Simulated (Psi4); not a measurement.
# SnCl4 (tin tetrachloride) at BHLYP/def2-SVP (core potential)

What is the vertical singlet–triplet gap of SnCl4 (tin tetrachloride) at BHLYP/def2-SVP (core potential)? 

The results are computed with Psi4 1.11.

1 further run of the same task is left out (it didn't finish).

## (1) The structure to begin with

SnCl4: 5 atoms, total charge 0, spin state singlet. As SMILES, `[Cl][Sn]([Cl])([Cl])[Cl]`. Geometry: relaxed at PBE0-D4/def2-TZVP.

Bond lengths: Cl1–Sn2 2.287 Å, Sn2–Cl3 2.287 Å, Sn2–Cl4 2.287 Å, Sn2–Cl5 2.287 Å. Angles: Cl1–Sn2–Cl3 109.5°, Cl1–Sn2–Cl4 109.5°, Cl1–Sn2–Cl5 109.5°, Cl3–Sn2–Cl4 109.5°, Cl3–Sn2–Cl5 109.5°, Cl4–Sn2–Cl5 109.5°.

## (2) Energy and forces at BHLYP/def2-SVP (core potential)

Input file run.py:

```python
import numpy as np
from ase.calculators.psi4 import Psi4
from ase import Atoms

atoms = Atoms(['Cl', 'Sn', 'Cl', 'Cl', 'Cl'], positions=[
    [-1.096620, -0.161700, 2.000940],
    [-0.000010, 0.000000, -0.000030],
    [1.898840, -1.273760, 0.066050],
    [-1.361990, -0.748170, -1.678550],
    [0.559780, 2.183620, -0.388420],
])
calc = Psi4(atoms=atoms, method='bhhlyp', basis='def2-SVP', memory='2200MB', num_threads=1, charge=0, multiplicity=1, label='calc')
calc.psi4.set_options({'puream': True, 'e_convergence': 1e-09, 'd_convergence': 1e-08, 'scf_type': 'pk', 'dft_radial_points': 99, 'dft_spherical_points': 590})
atoms.calc = calc

forces = atoms.get_forces()
print(f'energy: {atoms.get_potential_energy():.6f} eV')
print('forces / eV A^-1')
print(np.round(forces, 5))
```

Command:

```bash
python run.py
```

calc.dat:

```text
[...]
    !!!  WARNING: ECP capability is in beta. Please check occupations closely.  !!!
[...]
  Running in c1 symmetry.
[...]
  Nuclear repulsion =  591.733398551291884
[...]
  Multiplicity = 1
[...]
  Nalpha       = 45
  Nbeta        = 45
[...]
    Number of basis functions: 98
[...]
   @RKS iter   1: -2054.56880128948433   -1.25246e+00   3.31310e-03 DIIS/ADIIS
[...]
   @RKS iter   9: -2054.62050811099107   -1.75987e-10   8.85962e-09 DIIS
[...]
    Orbital Energies [Eh]
    ---------------------
    Doubly Occupied:
       1A   -102.791754     2A   -102.791688     3A   -102.791683
       4A   -102.791679     5A     -9.905799     6A     -9.905776
       7A     -9.905771     8A     -9.905766     9A     -7.562341
      10A     -7.562329    11A     -7.562324    12A     -7.562319
      13A     -7.556474    14A     -7.556473    15A     -7.556468
      16A     -7.556456    17A     -7.556456    18A     -7.556452
      19A     -7.556449    20A     -7.556447    21A     -5.507756
      22A     -3.792184    23A     -3.792184    24A     -3.792184
      25A     -1.261765    26A     -1.261763    27A     -1.261762
      28A     -1.253937    29A     -1.253936    30A     -0.972520
      31A     -0.936954    32A     -0.936946    33A     -0.936941
      34A     -0.605808    35A     -0.478119    36A     -0.478115
[...]
  @RKS Final Energy: -2054.62050811099107
   => Energetics <=
    Nuclear Repulsion Energy =            591.7333985512918844
    One-Electron Energy =               -4097.1023996985613849
    Two-Electron Energy =                1518.1957372472825227
    DFT Exchange-Correlation Energy =     -67.4472442110040902
    Empirical Dispersion Energy =           0.0000000000000000
    VV10 Nonlocal Energy =                  0.0000000000000000
    Total Energy =                      -2054.6205081109910680
[...]
 Multipole Moments:
 ------------------------------------------------------------------------------------
     Multipole            Electronic (a.u.)      Nuclear  (a.u.)        Total (a.u.)
 ------------------------------------------------------------------------------------
 L = 1.  Multiply by 2.5417464519 to convert [e a0] to [Debye]
 Dipole X            :         -0.0005123            0.0004616           -0.0000507
 Dipole Y            :          0.0000955           -0.0000923            0.0000032
 Dipole Z            :         -0.0014654            0.0012924           -0.0001730
 Magnitude           :                                                    0.0001803
[...]
  -Total Gradient:
     Atom            X                  Y                   Z
    ------   -----------------  -----------------  -----------------
       1        0.004385644365     0.000647053585    -0.008009946306
       2       -0.000007952338     0.000000855576    -0.000027801110
       3       -0.007612060612     0.005096516453    -0.000255574695
       4        0.005470567959     0.003007311775     0.006738456774
       5       -0.002236293277    -0.008754300570     0.001559870030
[...]
```

On the terminal:

```text
energy: -55909.071780 eV
forces / eV A^-1
[[-2.2552e-01 -3.3270e-02  4.1189e-01]
 [ 4.1000e-04 -4.0000e-05  1.4300e-03]
 [ 3.9143e-01 -2.6207e-01  1.3140e-02]
 [-2.8131e-01 -1.5464e-01 -3.4651e-01]
 [ 1.1499e-01  4.5016e-01 -8.0210e-02]]
```

It took 11 s on 1 thread of Intel Xeon 6975P-C (Granite Rapids), shared host; peak memory 0.88 GiB.

## (3) The triplet at the same level

Input file input.in:

```
memory 2200 mb

molecule m {
  0 3
  Cl    -1.096620    -0.161700     2.000940
  Sn    -0.000010     0.000000    -0.000030
  Cl     1.898840    -1.273760     0.066050
  Cl    -1.361990    -0.748170    -1.678550
  Cl     0.559780     2.183620    -0.388420
  units angstrom
  symmetry c1
  no_reorient
  no_com
}

set globals {
  basis                def2-SVP
  reference            uks
  puream               true
  e_convergence        1e-09
  d_convergence        1e-08
  scf_type             pk
  dft_radial_points    99
  dft_spherical_points 590
  maxiter              100
}

e, wfn = gradient('bhhlyp', return_wfn=True)
oeprop(wfn, 'MULLIKEN_CHARGES', 'WIBERG_LOWDIN_INDICES', 'MAYER_INDICES')
```

Command:

```bash
psi4 -n 1 input.in input.out
```

input.out:

```text
[...]
    !!!  WARNING: ECP capability is in beta. Please check occupations closely.  !!!
[...]
  Running in c1 symmetry.
[...]
  Nuclear repulsion =  591.733398551291771
[...]
  Multiplicity = 3
[...]
  Nalpha       = 46
  Nbeta        = 44
[...]
    Number of basis functions: 98
[...]
   @UKS iter   1: -2054.35113185356295   -1.06894e+00   3.57999e-03 ADIIS/DIIS
[...]
   @UKS iter  47: -2054.41590169813026   -1.20508e-10   9.25537e-09 DIIS
[...]
   @S^2 Observed:                2.013621855E+00
[...]
  @UKS Final Energy: -2054.41590169813026
   => Energetics <=
    Nuclear Repulsion Energy =            591.7333985512917707
    One-Electron Energy =               -4098.1026621498958775
    Two-Electron Energy =                1519.4198291993213843
    DFT Exchange-Correlation Energy =     -67.4664672988477037
    Empirical Dispersion Energy =           0.0000000000000000
    VV10 Nonlocal Energy =                  0.0000000000000000
    Total Energy =                      -2054.4159016981302557
[...]
 Multipole Moments:
 ------------------------------------------------------------------------------------
     Multipole            Electronic (a.u.)      Nuclear  (a.u.)        Total (a.u.)
 ------------------------------------------------------------------------------------
 L = 1.  Multiply by 2.5417464519 to convert [e a0] to [Debye]
 Dipole X            :          1.0466994           -0.0000945            1.0466049
 Dipole Y            :          0.3866686           -0.0003213            0.3863474
 Dipole Z            :         -0.1366335           -0.0006047           -0.1372382
 Magnitude           :                                                    1.1240465
[...]
  -Total Gradient:
     Atom            X                  Y                   Z
    ------   -----------------  -----------------  -----------------
       1        0.022142593229     0.003544632707    -0.038289953126
       2        0.054727945951     0.020212370607    -0.007195295812
       3       -0.078179028665     0.048174865499    -0.002031681694
       4        0.027221044654     0.014731057096     0.031836933996
       5       -0.025911378402    -0.086664825368     0.015685260133
[...]
  Mulliken Charges: (a.u.)
   Center  Symbol    Alpha    Beta     Spin     Total
       1    CL     8.73108  8.58032  0.15077 -0.31140
       2    SN    10.85522 10.45146  0.40376  0.69333
       3    CL     8.84137  8.19376  0.64761 -0.03513
       4    CL     8.73105  8.58032  0.15073 -0.31137
       5    CL     8.84128  8.19415  0.64713 -0.03543
   Total alpha = 46.00000, Total beta = 44.00000, Total charge =  0.00000
  Mayer Bond Indices:
  Total Bond Index:
[...]
```

Run time: 33 s. Hardware: 1 thread of Intel Xeon 6975P-C (Granite Rapids), shared host; peak memory 0.88 GiB.

## (4) What came out

Level: BHLYP/def2-SVP (core potential).

```
                                        quantity           value
                           singlet: total energy  -2054.62051 Eh
                          singlet: dipole moment          0.00 D
                            singlet: HOMO energy       -10.88 eV
                            singlet: LUMO energy        -2.03 eV
                          singlet: HOMO–LUMO gap         8.85 eV
               singlet: largest force on an atom      0.472 eV/Å
                           triplet: total energy  -2054.41590 Eh
                          triplet: dipole moment          2.86 D
     triplet: HOMO energy (highest over α and β)        -5.36 eV
                                   triplet: ⟨S²⟩           2.014
               triplet: largest force on an atom      4.723 eV/Å
vertical energy of the triplet above the singlet        5.568 eV
```

What this shows: At this shape the triplet lies 5.57 eV (128 kcal/mol) above the singlet. The largest force (singlet) is 0.47 eV/Å: the shape isn't a stationary point for this species at this level.
